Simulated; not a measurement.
# LiMo2: what a guessed cell relaxes into

The task: take a trial cell of LiMo2 to zero force and stress.

Method: DFT PBE, scalar-relativistic, plane waves, PAW.

**1. The starting structure**

Symmetry: R-3m, No. 166, trigonal system. Conventional cell: a = 6.951 Å, b = 6.951 Å, c = 14.346 Å, α = 90.00°, β = 90.00°, γ = 120.00°. Li (site symmetry 3m) is surrounded by 3 Mo at 2.69 Å. Mo (site symmetry 2/m) is surrounded by 2 Li at 2.69 Å. Mo (site symmetry -3m) has 6 Mo at 3.12 Å in its first shell of neighbours.

Structure file:

```
CELL_PARAMETERS angstrom
3.47543 2.00654 4.78206
-3.47543 2.00654 4.78206
0.00000 -4.01308 4.78206
ATOMIC_POSITIONS crystal
Li 0.79186 0.79186 0.79186
Li 0.20814 0.20814 0.20814
Mo 0.50000 0.50000 0.00000
Mo 0.00000 0.50000 0.50000
Mo 0.50000 0.00000 0.50000
Mo 0.50000 0.50000 0.50000
```

Recipe of the guess: random cell by space group and Wyckoff sites (R-3m, No. 166). Its size is a rough estimate.

**2. Probe: one point on a coarse mesh**

input.yaml reads:

```yaml
crystal:
  lattice:
    - [3.47543044, 2.0065407, 4.78206387]
    - [-3.47543044, 2.0065407, 4.78206387]
    - [0.0, -4.0130814, 4.78206387]
  atoms:
    - { symbol: Li, position: [0.79185589, 0.79185589, 0.79185589] }
    - { symbol: Li, position: [0.20814411, 0.20814411, 0.20814411] }
    - { symbol: Mo, position: [0.5, 0.5, 0.0] }
    - { symbol: Mo, position: [0.0, 0.5, 0.5] }
    - { symbol: Mo, position: [0.5, 0.0, 0.5] }
    - { symbol: Mo, position: [0.5, 0.5, 0.5] }
basis:
  ecutwfc: 420
kpoints:
  mp_grid: { grid: [3, 3, 3] }
hamiltonian:
  xc: pbe
scf:
  occupations: { method: gaussian, width: 0.1 }
  lower_state_search: "off"
output:
  forces: true
  stress: true
  eigenvalues: true
```

Run with:

```
$ dft run input.yaml --threads 1 --pin off --max-ram 2560MiB --backend cpu --events-out ev --progress --plain --runs-dir out
```

Output, shortened:

```text
[...]
SCF converged after 8 iterations
Free energy (F): -20217.326082 eV
[...]
E sigma→0 (E₀):  -20217.293889 eV
Entropy (-TS):   -0.064385 eV (-10.731 meV/atom)
Fermi energy:    4.573199 eV
[...]
--- Forces (eV/Å), atoms counted from 1 ---
  atom   1  Li     0.00000000    -0.00000000     1.25695503
  atom   2  Li     0.00000000     0.00000000    -1.25695503
  atom   3  Mo     0.00000000     0.00000000    -0.00000000
  atom   4  Mo    -0.00000000     0.00000000     0.00000000
  atom   5  Mo     0.00000000    -0.00000000     0.00000000
  atom   6  Mo    -0.00000000     0.00000000     0.00000000
[...]
--- Stress (GPa, compression-positive) ---
      -16.912477       0.000000      -0.000000
        0.000000     -16.912477       0.000000
       -0.000000       0.000000     -14.666119
  P = ⅓ Tr σ = -16.1637 GPa (-161.637 kbar)
--- Band table (eV; the first three rows and the last of 6) ---
[...]
```

It took 7.9 s on 1 thread of Intel Xeon at 2.50GHz (Skylake/Cascade Lake), shared host; peak memory 0.44 GiB.

Read-out: pressure -16.2 GPa, largest force 1.26 eV/Å, gap on this mesh none (metal). A cheap, loose relaxation comes first.

**3. Coarse relaxation**

Changes to input.yaml since step 2:

```diff
@@ -25 +25,6 @@
   eigenvalues: true
+relax:
+  adjacent_minimum: "off"
+  f_tol: 0.04
+  max_steps: 70
+  cell: { stress_tol: 0.4 }
```

Run with:

```
$ dft run input.yaml --threads 1 --pin off --max-ram 2560MiB --backend cpu --events-out ev --progress --plain --runs-dir out
```

Output:

```text
Warning: RAYON_NUM_THREADS=1 ignored (pool sized by the plan → 1); use --threads N
Engine: dft, x86_64-unknown-linux-gnu
Pseudopotentials: kind: paw
Pseudopotential: Li, paw, valence charge 3, recommended cutoff 420 eV (normal), Li.paw
Pseudopotential: Mo, paw, valence charge 14, recommended cutoff 420 eV (normal), Mo.paw
Functional definition: PBE
  parameter kappa = 0.804
  parameter beta = 0.06672455060314922
  exchange = pbe_x(kappa = kappa, mu = beta*pi^2/3)
  correlation = pbe_c(beta = beta)
Crystal: 6 atoms, lattice volume = 200.089 Å³
Basis set: ecut = 420 eV, 3939 PW (Γ), exchange–correlation on 90×90×90 points (8 copies of the dense FFT grid, shifted against one another)
Bands: 38, of which v1, the nominal top of the filled ones, is band 31 counted from 1 (30 counted from 0)
Symmetry: 12 space group operations
Space group: R-3m (ITA 166), of the structure as read, at distance tolerance 5.8e-5 Å
k-points: 6 of 27
Non-local potential: Li, projectors of the file, l = 0: 3, l = 1: 2, l = 2: 1
Non-local potential: Mo, projectors of the file, l = 0: 3, l = 1: 2, l = 2: 2, l = 3: 1
PAW form: soft (Blöchl's): semilocal exchange-correlation on the pseudo side does not see the compensation charge
PAW one-centre angular grid: Li, 110 points (default); XC on 64 Gauss nodes
PAW one-centre angular grid: Mo, 590 points (default); XC on 64 Gauss nodes
Initial density: superposition of atomic densities (neutral atoms: chi_scale 0, normalization atom), corrected by the library's trained network
Initial wavefunctions: pseudopotential atomic-orbital guess
Functional: x = pbe(κ = 0.804, μ = 0.2195149727645171), c = pbe(β = 0.06672455060314922)
SCF iter   1: F=—  HF=-20217.334420 eV  |F-HF|=—  |Δ(HF+E_count)|=         —  Δρ=1.15e-2  dr2=3.87e-1  ethr=1.77e-3  ⟨swp⟩=5.3  Hψ=764  notcnv=0
preconditioner: auto → LDOS  [metal: Δε(μ)=0.030 eV  Ē_g=1.593 eV  σ=0.100 eV  W_gap=0.17  n_scr=44 (ndim 8)  ℏωp=13.4 eV  f_vac=0.099  D(μ)=12.91/eV (n_scr^D=142)  β→1.0]
SCF iter   2: F=—  HF=-20217.348093 eV  |F-HF|=—  |Δ(HF+E_count)|=   1.37e-2  Δρ=9.29e-3  dr2=4.14e-1  ethr=6.25e-4  ⟨swp⟩=2.2  Hψ=307  notcnv=0  defer=2
SCF iter   3: F=—  HF=-20217.326153 eV  |F-HF|=—  |Δ(HF+E_count)|=   2.19e-2  Δρ=1.54e-3  dr2=6.04e-3  ethr=6.25e-4  ⟨swp⟩=2.0  Hψ=280  notcnv=0  defer=2
SCF iter   4: F=—  HF=-20217.326212 eV  |F-HF|=—  |Δ(HF+E_count)|=   5.90e-5  Δρ=3.51e-4  dr2=3.05e-4  ethr=9.75e-6  ⟨swp⟩=2.0  Hψ=284  notcnv=0  defer=2
SCF iter   5: F=—  HF=-20217.326236 eV  |F-HF|=—  |Δ(HF+E_count)|=   2.34e-5  Δρ=9.17e-5  dr2=2.92e-5  ethr=4.93e-7  ⟨swp⟩=2.0  Hψ=284  notcnv=0  defer=2
SCF iter   6: F=—  HF=-20217.326081 eV  |F-HF|=—  |Δ(HF+E_count)|=   1.54e-4  Δρ=2.25e-5  dr2=1.18e-6  ethr=4.71e-8  ⟨swp⟩=2.0  Hψ=301  notcnv=0  defer=1
SCF iter   7: F=—  HF=-20217.326082 eV  |F-HF|=—  |Δ(HF+E_count)|=   3.40e-7  Δρ=1.14e-5  dr2=2.71e-7  ethr=1.61e-10  ⟨swp⟩=8.0  Hψ=992  notcnv=0
SCF iter   8: F=-20217.326082 eV  HF=-20217.326082 eV  |F-HF|=1.46e-8  |Δ(HF+E_count)|=   1.28e-8  Δρ=3.77e-6  dr2=3.10e-8  ethr=1.61e-10  ⟨swp⟩=4.0  Hψ=703  notcnv=0
SCF 1 converged in 8 iterations: F = -20217.326082 eV  dr2 = 3.10e-8
relax step   1: F+E_penalty+E_count = -20217.32608172 eV  Δ(F+E_penalty+E_count) = +0.000e0 eV  max|allowed force component| = 1.257e0 eV/Å  Δτ_max = 0.0000 Å  P = -16.164 GPa  Ω = 200.089 Å³  (8 SCF iters, dr2 threshold 1.00e-7 eV, accepted)
Crystal: 6 atoms, lattice volume = 173.515 Å³
Basis set: ecut = 420 eV, 3369 PW (Γ), exchange–correlation on 90×90×90 points (8 copies of the dense FFT grid, shifted against one another)
Initial density: handed on by an earlier stage of this run
Initial wavefunctions: those handed on with the density
iter 1 solved again at ethr=6.71e-4 eV; its pass at ethr=3.10e-3 eV (dr2=4.16e-1 eV) is discarded
SCF iter   1: F=—  HF=-20220.563615 eV  |F-HF|=—  |Δ(HF+E_count)|=         —  Δρ=1.14e-2  dr2=4.15e-1  ethr=6.71e-4  ⟨swp⟩=1.0  Hψ=1249  notcnv=0
preconditioner: auto → LDOS  [metal: Δε(μ)=0.062 eV  Ē_g=1.960 eV  σ=0.100 eV  W_gap=0.31  n_scr=32 (ndim 8)  ℏωp=14.4 eV  f_vac=0.053  D(μ)=11.41/eV (n_scr^D=130)  β→1.0]
SCF iter   2: F=—  HF=-20220.476483 eV  |F-HF|=—  |Δ(HF+E_count)|=   8.71e-2  Δρ=3.92e-3  dr2=1.96e-2  ethr=6.70e-4  ⟨swp⟩=2.2  Hψ=343  notcnv=0
SCF iter   3: F=—  HF=-20220.487042 eV  |F-HF|=—  |Δ(HF+E_count)|=   1.06e-2  Δρ=2.53e-3  dr2=1.49e-2  ethr=3.17e-5  ⟨swp⟩=2.0  Hψ=413  notcnv=0
SCF iter   4: F=—  HF=-20220.484301 eV  |F-HF|=—  |Δ(HF+E_count)|=   2.74e-3  Δρ=4.67e-4  dr2=5.17e-4  ethr=2.40e-5  ⟨swp⟩=2.0  Hψ=296  notcnv=0
SCF iter   5: F=—  HF=-20220.484308 eV  |F-HF|=—  |Δ(HF+E_count)|=   7.07e-6  Δρ=1.77e-4  dr2=4.02e-5  ethr=8.34e-7  ⟨swp⟩=2.0  Hψ=306  notcnv=0
SCF iter   6: F=—  HF=-20220.484307 eV  |F-HF|=—  |Δ(HF+E_count)|=   1.10e-6  Δρ=5.12e-5  dr2=4.38e-6  ethr=6.48e-8  ⟨swp⟩=3.0  Hψ=444  notcnv=0
SCF iter   7: F=-20220.484308 eV  HF=-20220.484308 eV  |F-HF|=1.58e-7  |Δ(HF+E_count)|=   5.47e-7  Δρ=2.13e-5  dr2=4.65e-7  ethr=9.68e-10  ⟨swp⟩=6.5  Hψ=909  notcnv=0
SCF 2 converged in 7 iterations: F = -20220.484308 eV  dr2 = 4.65e-7
relax step   2: F+E_penalty+E_count = -20220.48430765 eV  Δ(F+E_penalty+E_count) = -3.158e0 eV  max|allowed force component| = 1.589e0 eV/Å  Δτ_max = 0.1202 Å  P = -17.392 GPa  Ω = 173.515 Å³  energy of the carried Pulay correction = +1.901e-3 eV  (7 SCF iters, dr2 threshold 6.00e-7 eV, accepted)
Crystal: 6 atoms, lattice volume = 150.521 Å³
Basis set: ecut = 420 eV, 2973 PW (Γ), exchange–correlation on 90×90×90 points (8 copies of the dense FFT grid, shifted against one another)
iter 1 solved again at ethr=5.63e-4 eV; its pass at ethr=3.10e-3 eV (dr2=3.49e-1 eV) is discarded
SCF iter   1: F=—  HF=-20223.555935 eV  |F-HF|=—  |Δ(HF+E_count)|=         —  Δρ=1.13e-2  dr2=3.48e-1  ethr=5.63e-4  ⟨swp⟩=1.0  Hψ=1246  notcnv=0
preconditioner: auto → LDOS  [metal: Δε(μ)=0.041 eV  Ē_g=2.310 eV  σ=0.100 eV  W_gap=0.23  n_scr=26 (ndim 8)  ℏωp=15.4 eV  f_vac=0.025  D(μ)=11.27/eV (n_scr^D=130)  β→1.0]
SCF iter   2: F=—  HF=-20223.490785 eV  |F-HF|=—  |Δ(HF+E_count)|=   6.52e-2  Δρ=3.93e-3  dr2=2.30e-2  ethr=5.61e-4  ⟨swp⟩=2.0  Hψ=339  notcnv=0
SCF iter   3: F=—  HF=-20223.496869 eV  |F-HF|=—  |Δ(HF+E_count)|=   6.08e-3  Δρ=2.91e-3  dr2=1.58e-2  ethr=3.70e-5  ⟨swp⟩=2.0  Hψ=403  notcnv=0
SCF iter   4: F=—  HF=-20223.494008 eV  |F-HF|=—  |Δ(HF+E_count)|=   2.86e-3  Δρ=6.27e-4  dr2=9.14e-4  ethr=2.55e-5  ⟨swp⟩=2.2  Hψ=326  notcnv=0
SCF iter   5: F=—  HF=-20223.494071 eV  |F-HF|=—  |Δ(HF+E_count)|=   6.30e-5  Δρ=2.63e-4  dr2=8.82e-5  ethr=1.47e-6  ⟨swp⟩=2.0  Hψ=304  notcnv=0
SCF iter   6: F=—  HF=-20223.493905 eV  |F-HF|=—  |Δ(HF+E_count)|=   1.65e-4  Δρ=5.96e-5  dr2=5.44e-6  ethr=1.42e-7  ⟨swp⟩=2.5  Hψ=366  notcnv=0
SCF iter   7: F=-20223.493907 eV  HF=-20223.493907 eV  |F-HF|=1.72e-7  |Δ(HF+E_count)|=   1.49e-6  Δρ=2.11e-5  dr2=4.60e-7  ethr=9.68e-10  ⟨swp⟩=6.7  Hψ=975  notcnv=0
SCF 3 converged in 7 iterations: F = -20223.493907 eV  dr2 = 4.60e-7
relax step   3: F+E_penalty+E_count = -20223.49390672 eV  Δ(F+E_penalty+E_count) = -3.010e0 eV  max|allowed force component| = 1.846e0 eV/Å  Δτ_max = 0.1361 Å  P = -17.221 GPa  Ω = 150.521 Å³  energy of the carried Pulay correction = +3.780e-3 eV  (7 SCF iters, dr2 threshold 6.00e-7 eV, accepted)
[... 12 lines left out ...]
relax step   4: F+E_penalty+E_count = -20226.16589470 eV  Δ(F+E_penalty+E_count) = -2.672e0 eV  max|allowed force component| = 1.929e0 eV/Å  Δτ_max = 0.1557 Å  P = -14.901 GPa  Ω = 130.889 Å³  energy of the carried Pulay correction = +5.590e-3 eV  (7 SCF iters, dr2 threshold 6.00e-7 eV, accepted)
[... 12 lines left out ...]
relax step   5: F+E_penalty+E_count = -20228.30506978 eV  Δ(F+E_penalty+E_count) = -2.139e0 eV  max|allowed force component| = 1.702e0 eV/Å  Δτ_max = 0.1884 Å  P = -9.540 GPa  Ω = 114.317 Å³  energy of the carried Pulay correction = +7.293e-3 eV  (7 SCF iters, dr2 threshold 6.00e-7 eV, accepted)
[... 12 lines left out ...]
relax step   6: F+E_penalty+E_count = -20229.41823767 eV  Δ(F+E_penalty+E_count) = -1.113e0 eV  max|allowed force component| = 1.082e0 eV/Å  Δτ_max = 0.2000 Å  P = -4.452 GPa  Ω = 105.340 Å³  energy of the carried Pulay correction = +8.289e-3 eV  (7 SCF iters, dr2 threshold 6.00e-7 eV, accepted)
[... 11 lines left out ...]
relax step   7: F+E_penalty+E_count = -20229.79747076 eV  Δ(F+E_penalty+E_count) = -3.792e-1 eV  max|allowed force component| = 5.052e-1 eV/Å  Δτ_max = 0.1982 Å  P = +0.257 GPa  Ω = 100.327 Å³  energy of the carried Pulay correction = +8.870e-3 eV  (6 SCF iters, dr2 threshold 6.00e-7 eV, accepted)
[... 11 lines left out ...]
relax step   8: F+E_penalty+E_count = -20229.87314420 eV  Δ(F+E_penalty+E_count) = -7.567e-2 eV  max|allowed force component| = 1.557e-2 eV/Å  Δτ_max = 0.2000 Å  P = -0.495 GPa  Ω = 100.719 Å³  energy of the carried Pulay correction = +8.824e-3 eV  (6 SCF iters, dr2 threshold 6.00e-7 eV, accepted)
[... 13 lines left out ...]
relax step   9: F+E_penalty+E_count = -20229.88237104 eV  Δ(F+E_penalty+E_count) = -9.227e-3 eV  max|allowed force component| = 2.095e-3 eV/Å  Δτ_max = 0.0052 Å  P = +0.275 GPa  Ω = 100.090 Å³  energy of the carried Pulay correction = +8.898e-3 eV  (6 SCF iters, dr2 threshold 6.00e-7 eV, accepted)
Basis set: ecut = 420 eV, 1917 PW (Γ), exchange–correlation on 72×72×72 points (8 copies of the dense FFT grid, shifted against one another)
Initial wavefunctions: pseudopotential atomic-orbital guess (no wavefunctions were taken with the density)
iter 1 solved again at ethr=1.32e-7 eV; its pass at ethr=3.10e-3 eV (dr2=8.17e-5 eV) is discarded
SCF iter   1: F=—  HF=-20229.877784 eV  |F-HF|=—  |Δ(HF+E_count)|=         —  Δρ=4.26e-4  dr2=2.06e-5  ethr=1.32e-7  ⟨swp⟩=3.2  Hψ=1343  notcnv=0
preconditioner: auto → Resta (q_TF=auto, 2.519 Å⁻¹)  ε∞=27.3  [insulator: Δε(μ)=0.284 eV  Ē_g=3.692 eV  σ=0.100 eV  W_gap=0.81  n_scr=26 (ndim 8)  ℏωp=18.9 eV  f_vac=0.000  D(μ)=4.56/eV (n_scr^D=50)  ε∞_Penn≈27.3]
SCF iter   2: F=—  HF=-20229.877807 eV  |F-HF|=—  |Δ(HF+E_count)|=   2.30e-5  Δρ=2.23e-4  dr2=5.38e-6  ethr=3.32e-8  ⟨swp⟩=1.8  Hψ=355  notcnv=0
SCF iter   3: F=—  HF=-20229.877814 eV  |F-HF|=—  |Δ(HF+E_count)|=   6.59e-6  Δρ=9.06e-6  dr2=1.72e-8  ethr=8.68e-9  ⟨swp⟩=2.0  Hψ=407  notcnv=0
iter 4 did not close the SCF: its close was put off for the readings that it lacked (scf_convergence_deferred on its scf_iter line)
SCF iter   4: F=-20229.877814 eV  HF=-20229.877814 eV  |F-HF|=1.75e-10  |Δ(HF+E_count)|=   2.62e-8  Δρ=1.63e-6  dr2=1.19e-9  ethr=2.77e-11  ⟨swp⟩=2.0  Hψ=304  notcnv=0
iter 5 did not close the SCF: its close was put off for the readings that it lacked (scf_convergence_deferred on its scf_iter line)
SCF iter   5: F=-20229.877814 eV  HF=-20229.877814 eV  |F-HF|=3.64e-12  |Δ(HF+E_count)|=  3.57e-10  Δρ=1.39e-7  dr2=1.44e-11  ethr=1.91e-12  ⟨swp⟩=2.0  Hψ=295  notcnv=0
SCF iter   6: F=-20229.877814 eV  HF=-20229.877814 eV  |F-HF|=0.00e0  |Δ(HF+E_count)|=  7.28e-12  Δρ=3.50e-8  dr2=1.98e-12  ethr=1.00e-12  ⟨swp⟩=1.2  Hψ=482  notcnv=0
SCF 10 converged in 6 iterations: F = -20229.877814 eV  dr2 = 1.98e-12
relax step  10: F+E_penalty+E_count = -20229.87781402 eV  Δ(F+E_penalty+E_count) = +4.557e-3 eV  max|allowed force component| = 2.066e-3 eV/Å  Δτ_max = 0.0000 Å  P = +0.268 GPa  Ω = 100.090 Å³  stress off target by 2.81e-1 GPa  SCF on the basis re-selected at this cell (its energy is not comparable with the rows above)  (6 SCF iters)
basis re-selected at this cell: Δ(F+E_penalty+E_count) = +4.557e-3 eV, ΔP = -0.008 GPa vs the last step (what re-selecting the basis moved, of the pressure what is left beyond the Pulay correction that the steps carried, after the strain that the cell walked since its last selection, with what the two solves' SCF thresholds leave and, on support functions, any second-order correction that the steps lacked; it is no measure of the basis error at this ecutwfc). The dense FFT grid was sized anew with the basis: this SCF ran on 36×36×36 points, the steps before it on 45×45×45, so part of this shift can come from that change (see relax.cell in the input reference). This SCF's stress stands 2.81e-1 GPa from its target on what of the cell is left free (relax.cell.stress_tol is 4.00e-1 GPa) and its largest allowed force component is 2.07e-3 eV/Å (relax.f_tol is 4.00e-2 eV/Å): within both
SCF converged after 6 iterations
Free energy (F): -20229.877814 eV
Harris-Foulkes:  -20229.877814 eV  (|F-HF|=0.00e0)
Internal energy: -20229.854993 eV  (E = F + TS)
E sigma→0 (E₀):  -20229.866404 eV
Entropy (-TS):   -0.022821 eV (-3.803 meV/atom)
Fermi energy:    13.080310 eV
--- Per-component energies (eV) ---
  E_band       = -747.242269
  E_kinetic    = 1811.985041
  E_local      = -5394.743244  (includes V_loc(G=0)·N_el)
  E_nonlocal   = 514.145615
  E_hartree    = 1933.526678
  E_xc         = -752.613979
  E_vxc        = -939.958534  (∫ρ·V_xc dr)
  E_paw        = -12850.230988  (= ΣΔE_a)
  E_vpaw       = -605.724736  (= ΣTr[D̂ρ^β])
  E_aug_tail   = 0.000197  (compensation charges beyond the density's cutoff)
  E_ewald      = -5491.924314
  E_smearing   = -0.022821  (= −TS)
  E_closure    = 0.000000  (closes the sum)
  Σ components = -20229.877814   (vs F -20229.877814, Δ=0.00e0)
--- Forces (eV/Å), atoms counted from 1 ---
  atom   1  Li    -0.00000000    -0.00000000    -0.00206637
  atom   2  Li     0.00000000     0.00000000     0.00206637
  atom   3  Mo     0.00000000     0.00000000     0.00000000
  atom   4  Mo     0.00000000    -0.00000000     0.00000000
  atom   5  Mo    -0.00000000    -0.00000000     0.00000000
  atom   6  Mo    -0.00000000    -0.00000000     0.00000000
  max |Σ_I F_I| component: 2.31e-18 eV/Å
--- Stress (GPa, compression-positive) ---
        0.281288      -0.000000       0.000000
       -0.000000       0.281288       0.000000
        0.000000       0.000000       0.240310
  P = ⅓ Tr σ = 0.2676 GPa (2.676 kbar)
--- Band table (eV; the first three rows and the last of 6) ---
  k-point 0: bands = ["-47.8134", "-47.4325", "-47.4320", "-47.4320", "-31.7535", "-31.7453", "-23.2685", "-22.2330", "-22.2325", "-22.2325", "-21.9079", "-21.9079", "-21.1343", "-21.1343", "-21.1338", "-20.9281", "-20.9272", "-20.9272", "6.7412", "8.1382", "9.0600", "9.0618", "9.0618", "10.2956", "10.2971", "10.2971", "10.4662", "10.4662", "15.1760", "15.1760", "15.1773", "15.3328", "15.3357", "15.3357", "15.5154", "15.5154", "15.7140", "15.7153"]
  k-point 1: bands = ["-47.7506", "-47.4987", "-47.4326", "-47.4322", "-31.7523", "-31.7467", "-22.9867", "-22.1211", "-22.1203", "-22.0999", "-21.7900", "-21.7899", "-21.4119", "-21.3554", "-21.3551", "-21.1340", "-20.9626", "-20.9618", "7.6550", "8.9544", "9.4599", "9.7693", "9.7710", "10.3781", "10.7441", "10.7457", "11.4493", "11.4494", "12.6497", "13.0177", "13.0181", "13.7757", "14.1995", "14.2002", "15.0602", "15.2888", "15.2916", "15.8025"]
  k-point 2: bands = ["-47.7205", "-47.5300", "-47.4327", "-47.4323", "-31.7516", "-31.7474", "-22.8290", "-22.2841", "-21.9529", "-21.9527", "-21.8820", "-21.7224", "-21.4225", "-21.3695", "-21.3693", "-21.3359", "-21.0048", "-21.0039", "8.2373", "9.3001", "9.4004", "10.1291", "10.1303", "10.5869", "10.6828", "11.1965", "11.1976", "11.6588", "12.4161", "12.7223", "13.3401", "13.3411", "13.8712", "13.8723", "14.2931", "14.3104", "15.3912", "15.5637"]
  k-point 5: bands = ["-47.6735", "-47.5783", "-47.4327", "-47.4323", "-31.7506", "-31.7485", "-22.6486", "-22.2153", "-21.9584", "-21.8898", "-21.8833", "-21.7960", "-21.4404", "-21.4366", "-21.3897", "-21.3088", "-21.2010", "-21.0010", "8.8066", "9.9018", "10.0970", "10.4271", "10.4671", "10.9575", "11.0931", "11.1807", "11.2238", "11.5688", "11.6891", "11.7241", "12.2581", "12.7734", "13.3032", "14.1093", "14.3452", "14.3725", "14.5190", "15.0279"]
--- Relaxed structure (9 steps of the walk, 9 accepted, 1 SCFs on fresh bases) ---
  F+E_penalty+E_count = -20229.87781402 eV   max|allowed force component| = 2.066e-3 eV/Å   (the final SCF, on the basis selected at the relaxed cell)
  cell:  # Å, volume = 100.0903 Å³
    - [2.6055431684575803, 1.5043110496941743, 4.25603312651512]
    - [-2.6055431684575803, 1.5043110496941743, 4.25603312651512]
    - [-7.112801571115275e-35, -3.0086220993883486, 4.25603312651512]
  atoms:
    - { symbol: Li, position: [0.8750431048878251, 0.8750431048878251, 0.8750431048878251] }
    - { symbol: Li, position: [0.12495689511217488, 0.12495689511217488, 0.12495689511217488] }
    - { symbol: Mo, position: [0.5, 0.5, 0.0] }
    - { symbol: Mo, position: [0.0, 0.5, 0.5] }
    - { symbol: Mo, position: [0.5, 0.0, 0.5] }
    - { symbol: Mo, position: [0.5000000000000001, 0.5000000000000001, 0.5000000000000001] }
```

It took 72 s on 1 thread of Intel Xeon at 2.50GHz (Skylake/Cascade Lake), shared host; peak memory 0.47 GiB.

Step by step:

| step | energy from step 1 (eV/cell) | largest force component (eV/Å) | pressure (GPa) | volume (Å³) |
| --- | --- | --- | --- | --- |
| 1 | 0.0000 | 1.2570 | -16.16 | 200.09 |
| 2 | -3.1582 | 1.5890 | -17.39 | 173.51 |
| 3 | -6.1678 | 1.8458 | -17.22 | 150.52 |
| 4 | -8.8398 | 1.9286 | -14.90 | 130.89 |
| 5 | -10.9790 | 1.7023 | -9.54 | 114.32 |
| 6 | -12.0922 | 1.0825 | -4.45 | 105.34 |
| 7 | -12.4714 | 0.5052 | 0.26 | 100.33 |
| 8 | -12.5471 | 0.0156 | -0.50 | 100.72 |
| 9 | -12.5563 | 0.0021 | 0.28 | 100.09 |
| 10 | -12.5517 | 0.0021 | 0.27 | 100.09 |

Step 1 is the start. Step 10 repeats the geometry before it on a plane-wave basis chosen anew for that cell, so its energy need not be comparable with the rows above.

Lengths and angles in the start's conventional setting:

|  | before | after | change |
| --- | --- | --- | --- |
| a (Å) | 6.951 | 5.211 | -25.0 % |
| b (Å) | 6.951 | 5.211 | -25.0 % |
| c (Å) | 14.346 | 12.768 | -11.0 % |
| volume (Å³/atom) | 33.35 | 16.68 | -50.0 % |
| shortest distance (Å) | 2.693 | 2.606 | -3.2 % |
| space group (0.01 Å) | R-3m | Fd-3m | changed |

The run keeps the 12 symmetry operations of the start, so it could not have lowered the symmetry.

[end of part 1 of 3]
